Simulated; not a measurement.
# Sb₂H₆: geometry optimisation

The task: find the minimum of Sb₂H₆ nearest to the start.

Method: RKS PBE0-D4/def2-SVPD; program: unnamed code.

## Step 1: The starting structure

8 atoms, charge 0, spin multiplicity 1.

Atoms are counted from 1 here; the program's logs count them from 0.

Bond lengths: Sb1–H2 1.733 Å, Sb1–H3 1.733 Å, Sb1–H4 1.732 Å, Sb5–H6 1.737 Å, Sb5–H7 1.732 Å, Sb5–H8 1.732 Å. Angles: H2–Sb1–H3 90.4°, H2–Sb1–H4 90.4°, H3–Sb1–H4 90.4°, H6–Sb5–H7 90.3°, H6–Sb5–H8 90.6°, H7–Sb5–H8 90.3°.

As a file:

```xyz
8
H6Sb2
Sb   -0.12356   -0.15306   -2.68988
H     0.59667    0.86926   -1.49007
H     0.18737   -1.54526   -1.70668
H    -1.67413    0.04328   -1.94290
Sb   -0.22714   -0.31005    1.69633
H     0.14238   -0.05953    3.37526
H    -0.35933    1.40049    1.45957
H     1.45765   -0.24494    1.29828
```

## Step 2: Relaxation

Contents of input.yaml:

```yaml
crystal:
  periodic: [false, false, false]
  atoms:
    - { symbol: Sb, position_ang: [-0.123558, -0.153059, -2.689885] }
    - { symbol: H, position_ang: [0.596666, 0.869265, -1.490066] }
    - { symbol: H, position_ang: [0.187371, -1.545259, -1.706677] }
    - { symbol: H, position_ang: [-1.674131, 0.043276, -1.942899] }
    - { symbol: Sb, position_ang: [-0.227138, -0.310045, 1.696327] }
    - { symbol: H, position_ang: [0.14238, -0.059532, 3.375255] }
    - { symbol: H, position_ang: [-0.359333, 1.400491, 1.45957] }
    - { symbol: H, position_ang: [1.457645, -0.244938, 1.298276] }
basis:
  gaussian: { orbitals: def2-SVPD }
hamiltonian:
  xc: pbe0
  dispersion: d4
output:
  forces: true
relax:
  f_tol: 0.003
  max_steps: 120
```

On the command line:

```bash
dft run input.yaml --threads 1 --pin off --max-ram 2560MiB --backend cpu --events-out ev --progress --plain --runs-dir out
```

The program printed:

```text
Warning: RAYON_NUM_THREADS=1 ignored (pool sized by the plan → 1); use --threads N
The last accepted step is kept in <dir> (removed where the run ends without a failure and the disk answers)
Engine: dft, aarch64-unknown-linux-gnu
Functional definition: PBE0
  parameter a = 0.25
  parameter kappa = 0.804
  parameter beta = 0.06672455060314922
  exchange = (1 - a)*pbe_x(kappa = kappa, mu = beta*pi^2/3) + a*exact_x
  correlation = pbe_c(beta = beta)
1398 factors; integrals over basis functions are off by at most 3.2e-4 eV
mean field evaluation 1: about -13171.1371 eV, gradient 8.0e0 eV
mean field evaluation 2: about -13171.2908 eV, gradient 5.0e0 eV
mean field evaluation 4: about -13171.4015 eV, gradient 2.7e-1 eV
mean field evaluation 8: about -13171.4089 eV, gradient 1.3e-3 eV
mean field -13171.40888963 eV, -484.0403487923 hartree, gradient 9.0e-6 eV, S^2 0.000000; 0 other end points of the search recorded, 0 dependent functions left out
the calculation of the forces begins
reference -13171.40892130 eV, -484.0403499562 hartree; 26, 26 occupied and 86, 86 virtual orbitals, 1398 factors
relax step   1: F+E_penalty+E_count = -13171.53971723 eV  Δ(F+E_penalty+E_count) = +0.000e0 eV  max|allowed force component| = 4.538e-1 eV/Å  Δτ_max = 0.0000 Å  (21 SCF iters, accepted)
these checks for a lower state are left out or cut short: starts, cluster_reference, orbital_swaps, neighbouring_geometries, increment
1398 factors; integrals over basis functions are off by at most 3.0e-4 eV
mean field evaluation 16: about -13171.4154 eV, gradient 5.4e-2 eV
mean field -13171.41545341 eV, -484.0405900066 hartree, gradient 3.8e-5 eV, S^2 0.000000; 0 other end points of the search recorded, 0 dependent functions left out
the calculation of the forces begins
reference -13171.41548523 eV, -484.0405911761 hartree; 26, 26 occupied and 86, 86 virtual orbitals, 1398 factors
relax step   2: F+E_penalty+E_count = -13171.54541949 eV  Δ(F+E_penalty+E_count) = -5.702e-3 eV  max|allowed force component| = 3.550e-1 eV/Å  Δτ_max = 0.0471 Å  (22 SCF iters, accepted)
these checks for a lower state are left out or cut short: starts, cluster_reference, orbital_swaps, neighbouring_geometries, increment
1398 factors; integrals over basis functions are off by at most 3.0e-4 eV
mean field -13171.42441348 eV, -484.0409192832 hartree, gradient 3.5e-5 eV, S^2 0.000000; 0 other end points of the search recorded, 0 dependent functions left out
the calculation of the forces begins
reference -13171.42444521 eV, -484.0409204494 hartree; 26, 26 occupied and 86, 86 virtual orbitals, 1398 factors
relax step   3: F+E_penalty+E_count = -13171.55422354 eV  Δ(F+E_penalty+E_count) = -8.804e-3 eV  max|allowed force component| = 1.105e-2 eV/Å  Δτ_max = 0.0209 Å  (24 SCF iters, accepted)
these checks for a lower state are left out or cut short: starts, cluster_reference, orbital_swaps, neighbouring_geometries, increment
1398 factors; integrals over basis functions are off by at most 3.0e-4 eV
mean field -13171.42490560 eV, -484.0409373685 hartree, gradient 3.5e-5 eV, S^2 0.000000; 0 other end points of the search recorded, 0 dependent functions left out
the calculation of the forces begins
reference -13171.42493732 eV, -484.0409385339 hartree; 26, 26 occupied and 86, 86 virtual orbitals, 1398 factors
relax step   4: F+E_penalty+E_count = -13171.55477176 eV  Δ(F+E_penalty+E_count) = -5.482e-4 eV  max|allowed force component| = 4.203e-3 eV/Å  Δτ_max = 0.0458 Å  (23 SCF iters, accepted)
these checks for a lower state are left out or cut short: starts, cluster_reference, orbital_swaps, neighbouring_geometries, increment
1398 factors; integrals over basis functions are off by at most 3.1e-4 eV
mean field evaluation 32: about -13171.4242 eV, gradient 1.6e-5 eV
mean field -13171.42424930 eV, -484.0409132498 hartree, gradient 3.8e-5 eV, S^2 0.000000; 0 other end points of the search recorded, 0 dependent functions left out
the calculation of the forces begins
reference -13171.42428093 eV, -484.0409144122 hartree; 26, 26 occupied and 86, 86 virtual orbitals, 1398 factors
relax step   5: F+E_penalty+E_count = -13171.55479194 eV  Δ(F+E_penalty+E_count) = -2.018e-5 eV  max|allowed force component| = 7.721e-2 eV/Å  Δτ_max = 0.0994 Å  (22 SCF iters, accepted)
these checks for a lower state are left out or cut short: starts, cluster_reference, orbital_swaps, neighbouring_geometries, increment
1398 factors; integrals over basis functions are off by at most 3.1e-4 eV
mean field -13171.42451630 eV, -484.0409230617 hartree, gradient 3.5e-5 eV, S^2 0.000000; 0 other end points of the search recorded, 0 dependent functions left out
the calculation of the forces begins
reference -13171.42454798 eV, -484.0409242260 hartree; 26, 26 occupied and 86, 86 virtual orbitals, 1398 factors
relax step   6: F+E_penalty+E_count = -13171.55502412 eV  Δ(F+E_penalty+E_count) = -2.322e-4 eV  max|allowed force component| = 2.042e-2 eV/Å  Δτ_max = 0.0338 Å  (23 SCF iters, accepted)
these checks for a lower state are left out or cut short: starts, cluster_reference, orbital_swaps, neighbouring_geometries, increment
1398 factors; integrals over basis functions are off by at most 3.1e-4 eV
mean field -13171.42472489 eV, -484.0409307274 hartree, gradient 8.2e-6 eV, S^2 0.000000; 0 other end points of the search recorded, 0 dependent functions left out
the calculation of the forces begins
reference -13171.42475657 eV, -484.0409318914 hartree; 26, 26 occupied and 86, 86 virtual orbitals, 1398 factors
relax step   7: F+E_penalty+E_count = -13171.55503304 eV  Δ(F+E_penalty+E_count) = -8.923e-6 eV  max|allowed force component| = 1.118e-2 eV/Å  Δτ_max = 0.0171 Å  (21 SCF iters, accepted)
these checks for a lower state are left out or cut short: starts, cluster_reference, orbital_swaps, neighbouring_geometries, increment
1398 factors; integrals over basis functions are off by at most 3.1e-4 eV
mean field -13171.42479563 eV, -484.0409333272 hartree, gradient 1.7e-5 eV, S^2 0.000000; 0 other end points of the search recorded, 0 dependent functions left out
the calculation of the forces begins
reference -13171.42482731 eV, -484.0409344913 hartree; 26, 26 occupied and 86, 86 virtual orbitals, 1398 factors
relax step   8: F+E_penalty+E_count = -13171.55520666 eV  Δ(F+E_penalty+E_count) = -1.736e-4 eV  max|allowed force component| = 4.144e-3 eV/Å  Δτ_max = 0.0229 Å  (20 SCF iters, accepted)
these checks for a lower state are left out or cut short: starts, cluster_reference, orbital_swaps, neighbouring_geometries, increment
1398 factors; integrals over basis functions are off by at most 3.1e-4 eV
mean field -13171.42465861 eV, -484.0409282915 hartree, gradient 4.0e-5 eV, S^2 0.000000; 0 other end points of the search recorded, 0 dependent functions left out
the calculation of the forces begins
reference -13171.42469028 eV, -484.0409294554 hartree; 26, 26 occupied and 86, 86 virtual orbitals, 1398 factors
relax step   9: F+E_penalty+E_count = -13171.55529645 eV  Δ(F+E_penalty+E_count) = -8.979e-5 eV  max|allowed force component| = 1.063e-2 eV/Å  Δτ_max = 0.0330 Å  (22 SCF iters, accepted)
these checks for a lower state are left out or cut short: starts, cluster_reference, orbital_swaps, neighbouring_geometries, increment
1398 factors; integrals over basis functions are off by at most 3.1e-4 eV
mean field -13171.42457701 eV, -484.0409252928 hartree, gradient 3.7e-5 eV, S^2 0.000000; 0 other end points of the search recorded, 0 dependent functions left out
the calculation of the forces begins
reference -13171.42460865 eV, -484.0409264558 hartree; 26, 26 occupied and 86, 86 virtual orbitals, 1398 factors
relax step  10: F+E_penalty+E_count = -13171.55537039 eV  Δ(F+E_penalty+E_count) = -7.393e-5 eV  max|allowed force component| = 1.514e-2 eV/Å  Δτ_max = 0.0306 Å  (21 SCF iters, accepted)
these checks for a lower state are left out or cut short: starts, cluster_reference, orbital_swaps, neighbouring_geometries, increment
1398 factors; integrals over basis functions are off by at most 3.1e-4 eV
mean field evaluation 64: about -13171.4245 eV, gradient 8.0e-4 eV
mean field -13171.42454304 eV, -484.0409240444 hartree, gradient 1.3e-5 eV, S^2 0.000000; 0 other end points of the search recorded, 0 dependent functions left out
the calculation of the forces begins
reference -13171.42457467 eV, -484.0409252070 hartree; 26, 26 occupied and 86, 86 virtual orbitals, 1398 factors
relax step  11: F+E_penalty+E_count = -13171.55542427 eV  Δ(F+E_penalty+E_count) = -5.389e-5 eV  max|allowed force component| = 2.189e-2 eV/Å  Δτ_max = 0.0199 Å  (20 SCF iters, accepted)
these checks for a lower state are left out or cut short: starts, cluster_reference, orbital_swaps, neighbouring_geometries, increment
1398 factors; integrals over basis functions are off by at most 3.1e-4 eV
mean field -13171.42454331 eV, -484.0409240546 hartree, gradient 2.1e-5 eV, S^2 0.000000; 0 other end points of the search recorded, 0 dependent functions left out
the calculation of the forces begins
reference -13171.42457495 eV, -484.0409252170 hartree; 26, 26 occupied and 86, 86 virtual orbitals, 1398 factors
relax step  12: F+E_penalty+E_count = -13171.55545984 eV  Δ(F+E_penalty+E_count) = -3.557e-5 eV  max|allowed force component| = 2.193e-2 eV/Å  Δτ_max = 0.0120 Å  (19 SCF iters, accepted)
these checks for a lower state are left out or cut short: starts, cluster_reference, orbital_swaps, neighbouring_geometries, increment
1398 factors; integrals over basis functions are off by at most 3.1e-4 eV
mean field -13171.42452302 eV, -484.0409233086 hartree, gradient 2.1e-5 eV, S^2 0.000000; 0 other end points of the search recorded, 0 dependent functions left out
the calculation of the forces begins
reference -13171.42455464 eV, -484.0409244710 hartree; 26, 26 occupied and 86, 86 virtual orbitals, 1398 factors
relax step  13: F+E_penalty+E_count = -13171.55548780 eV  Δ(F+E_penalty+E_count) = -2.795e-5 eV  max|allowed force component| = 1.499e-2 eV/Å  Δτ_max = 0.0123 Å  (20 SCF iters, accepted)
these checks for a lower state are left out or cut short: starts, cluster_reference, orbital_swaps, neighbouring_geometries, increment
1398 factors; integrals over basis functions are off by at most 3.1e-4 eV
mean field -13171.42447001 eV, -484.0409213608 hartree, gradient 3.5e-5 eV, S^2 0.000000; 0 other end points of the search recorded, 0 dependent functions left out
the calculation of the forces begins
reference -13171.42450163 eV, -484.0409225227 hartree; 26, 26 occupied and 86, 86 virtual orbitals, 1398 factors
relax step  14: F+E_penalty+E_count = -13171.55552144 eV  Δ(F+E_penalty+E_count) = -3.365e-5 eV  max|allowed force component| = 1.669e-2 eV/Å  Δτ_max = 0.0281 Å  (22 SCF iters, accepted)
these checks for a lower state are left out or cut short: starts, cluster_reference, orbital_swaps, neighbouring_geometries, increment
1398 factors; integrals over basis functions are off by at most 3.1e-4 eV
mean field -13171.42449796 eV, -484.0409223880 hartree, gradient 2.7e-5 eV, S^2 0.000000; 0 other end points of the search recorded, 0 dependent functions left out
the calculation of the forces begins
reference -13171.42452958 eV, -484.0409235500 hartree; 26, 26 occupied and 86, 86 virtual orbitals, 1398 factors
relax step  15: F+E_penalty+E_count = -13171.55554644 eV  Δ(F+E_penalty+E_count) = -2.500e-5 eV  max|allowed force component| = 5.894e-3 eV/Å  Δτ_max = 0.0064 Å  (18 SCF iters, accepted)
these checks for a lower state are left out or cut short: starts, cluster_reference, orbital_swaps, neighbouring_geometries, increment
1398 factors; integrals over basis functions are off by at most 3.1e-4 eV
mean field -13171.42450613 eV, -484.0409226881 hartree, gradient 1.6e-5 eV, S^2 0.000000; 0 other end points of the search recorded, 0 dependent functions left out
the calculation of the forces begins
reference -13171.42453774 eV, -484.0409238499 hartree; 26, 26 occupied and 86, 86 virtual orbitals, 1398 factors
relax step  16: F+E_penalty+E_count = -13171.55555196 eV  Δ(F+E_penalty+E_count) = -5.519e-6 eV  max|allowed force component| = 6.866e-3 eV/Å  Δτ_max = 0.0114 Å  (19 SCF iters, accepted)
these checks for a lower state are left out or cut short: starts, cluster_reference, orbital_swaps, neighbouring_geometries, increment
1398 factors; integrals over basis functions are off by at most 3.1e-4 eV
mean field evaluation 96: about -13171.4178 eV, gradient 6.8e-2 eV
mean field -13171.42451599 eV, -484.0409230505 hartree, gradient 3.0e-5 eV, S^2 0.000000; 0 other end points of the search recorded, 0 dependent functions left out
the calculation of the forces begins
reference -13171.42454761 eV, -484.0409242123 hartree; 26, 26 occupied and 86, 86 virtual orbitals, 1398 factors
relax step  17: F+E_penalty+E_count = -13171.55556053 eV  Δ(F+E_penalty+E_count) = -8.568e-6 eV  max|allowed force component| = 5.137e-3 eV/Å  Δτ_max = 0.0023 Å  (17 SCF iters, accepted)
these checks for a lower state are left out or cut short: starts, cluster_reference, orbital_swaps, neighbouring_geometries, increment
1398 factors; integrals over basis functions are off by at most 3.1e-4 eV
mean field -13171.42452139 eV, -484.0409232489 hartree, gradient 2.9e-5 eV, S^2 0.000000; 0 other end points of the search recorded, 0 dependent functions left out
the calculation of the forces begins
reference -13171.42455300 eV, -484.0409244107 hartree; 26, 26 occupied and 86, 86 virtual orbitals, 1398 factors
relax step  18: F+E_penalty+E_count = -13171.55556315 eV  Δ(F+E_penalty+E_count) = -2.624e-6 eV  max|allowed force component| = 4.902e-3 eV/Å  Δτ_max = 0.0024 Å  (17 SCF iters, accepted)
these checks for a lower state are left out or cut short: starts, cluster_reference, orbital_swaps, neighbouring_geometries, increment
1398 factors; integrals over basis functions are off by at most 3.1e-4 eV
mean field -13171.42452990 eV, -484.0409235617 hartree, gradient 7.4e-6 eV, S^2 0.000000; 0 other end points of the search recorded, 0 dependent functions left out
the calculation of the forces begins
reference -13171.42456151 eV, -484.0409247233 hartree; 26, 26 occupied and 86, 86 virtual orbitals, 1398 factors
relax step  19: F+E_penalty+E_count = -13171.55556855 eV  Δ(F+E_penalty+E_count) = -5.405e-6 eV  max|allowed force component| = 3.244e-3 eV/Å  Δτ_max = 0.0073 Å  (20 SCF iters, accepted)
these checks for a lower state are left out or cut short: starts, cluster_reference, orbital_swaps, neighbouring_geometries, increment
1398 factors; integrals over basis functions are off by at most 3.1e-4 eV
mean field -13171.42452741 eV, -484.0409234700 hartree, gradient 8.0e-5 eV, S^2 0.000000; 0 other end points of the search recorded, 0 dependent functions left out
the calculation of the forces begins
reference -13171.42455901 eV, -484.0409246314 hartree; 26, 26 occupied and 86, 86 virtual orbitals, 1398 factors
relax step  20: F+E_penalty+E_count = -13171.55557133 eV  Δ(F+E_penalty+E_count) = -2.772e-6 eV  max|allowed force component| = 2.745e-3 eV/Å  Δτ_max = 0.0053 Å  (17 SCF iters, accepted)
1398 factors; integrals over basis functions are off by at most 3.1e-4 eV
mean field -13171.42452741 eV, -484.0409234700 hartree, gradient 8.0e-5 eV, S^2 0.000000; 1 other end points of the search recorded, 0 dependent functions left out
the calculation of the forces begins
reference -13171.42455901 eV, -484.0409246314 hartree; 26, 26 occupied and 86, 86 virtual orbitals, 1398 factors
Total energy: -13171.55560293 eV, -484.0457404067 hartree
Atom 0 at    -0.196408    -0.124822    -2.664067 Å, force    -0.002551    -0.000797     0.001985 eV/Å
Atom 1 at     0.688286     0.900568    -1.612062 Å, force     0.000601     0.000420     0.000721 eV/Å
Atom 2 at     0.271789    -1.506915    -1.762802 Å, force    -0.000663     0.000839    -0.000633 eV/Å
Atom 3 at    -1.608399     0.058649    -1.707598 Å, force     0.002745    -0.000587    -0.001780 eV/Å
Atom 4 at    -0.264709    -0.345574     1.743101 Å, force    -0.001429     0.001698    -0.000085 eV/Å
Atom 5 at     0.140335     0.042209     3.366726 Å, force     0.000134     0.000657    -0.001476 eV/Å
Atom 6 at    -0.419252     1.314725     1.346127 Å, force    -0.000353    -0.001869     0.001437 eV/Å
Atom 7 at     1.388259    -0.338641     1.290477 Å, force     0.001516    -0.000361    -0.000169 eV/Å
Dipole moment:    -0.039845    -0.038883    -0.133799 e Å
```

Wall time 1.9 min (1 thread of Arm Neoverse V2, shared host); peak memory 0.28 GiB.

Relaxation path:

| step | energy from step 1 (eV) | largest force component (eV/Å) |
| --- | --- | --- |
| 1 | 0.0000 | 0.4538 |
| 2 | -0.0057 | 0.3550 |
| 3 | -0.0145 | 0.0111 |
| 4 | -0.0151 | 0.0042 |
| 5 | -0.0151 | 0.0772 |
| 6 | -0.0153 | 0.0204 |
| 7 | -0.0153 | 0.0112 |
| 8 | -0.0155 | 0.0041 |
| 9 | -0.0156 | 0.0106 |
| 10 | -0.0157 | 0.0151 |
| 11 | -0.0157 | 0.0219 |
| 12 | -0.0157 | 0.0219 |
| 13 | -0.0158 | 0.0150 |
| 14 | -0.0158 | 0.0167 |
| 15 | -0.0158 | 0.0059 |
| 16 | -0.0158 | 0.0069 |
| 17 | -0.0158 | 0.0051 |
| 18 | -0.0158 | 0.0049 |
| 19 | -0.0159 | 0.0032 |
| 20 | -0.0159 | 0.0027 |

Bonds that changed most:

| bond | before (Å) | after (Å) | change (Å) |
| --- | --- | --- | --- |
| Sb5–H6 | 1.737 | 1.718 | -0.020 |
| Sb5–H8 | 1.732 | 1.714 | -0.019 |
| Sb1–H2 | 1.733 | 1.715 | -0.018 |
| Sb5–H7 | 1.732 | 1.714 | -0.018 |
| Sb1–H3 | 1.733 | 1.715 | -0.017 |
| Sb1–H4 | 1.732 | 1.715 | -0.017 |

## Step 3: Outcome

| quantity | value |
| --- | --- |
| energy gained | 0.0159 eV |
| root mean square move | 0.139 Å |
| dipole moment | 0.70 D |

Bond lengths: Sb1–H2 1.715 Å, Sb1–H3 1.715 Å, Sb1–H4 1.715 Å, Sb5–H6 1.718 Å, Sb5–H7 1.714 Å, Sb5–H8 1.714 Å. Angles: H2–Sb1–H3 91.1°, H2–Sb1–H4 91.1°, H3–Sb1–H4 91.0°, H6–Sb5–H7 91.2°, H6–Sb5–H8 91.2°, H7–Sb5–H8 91.3°. No frequencies were computed here.
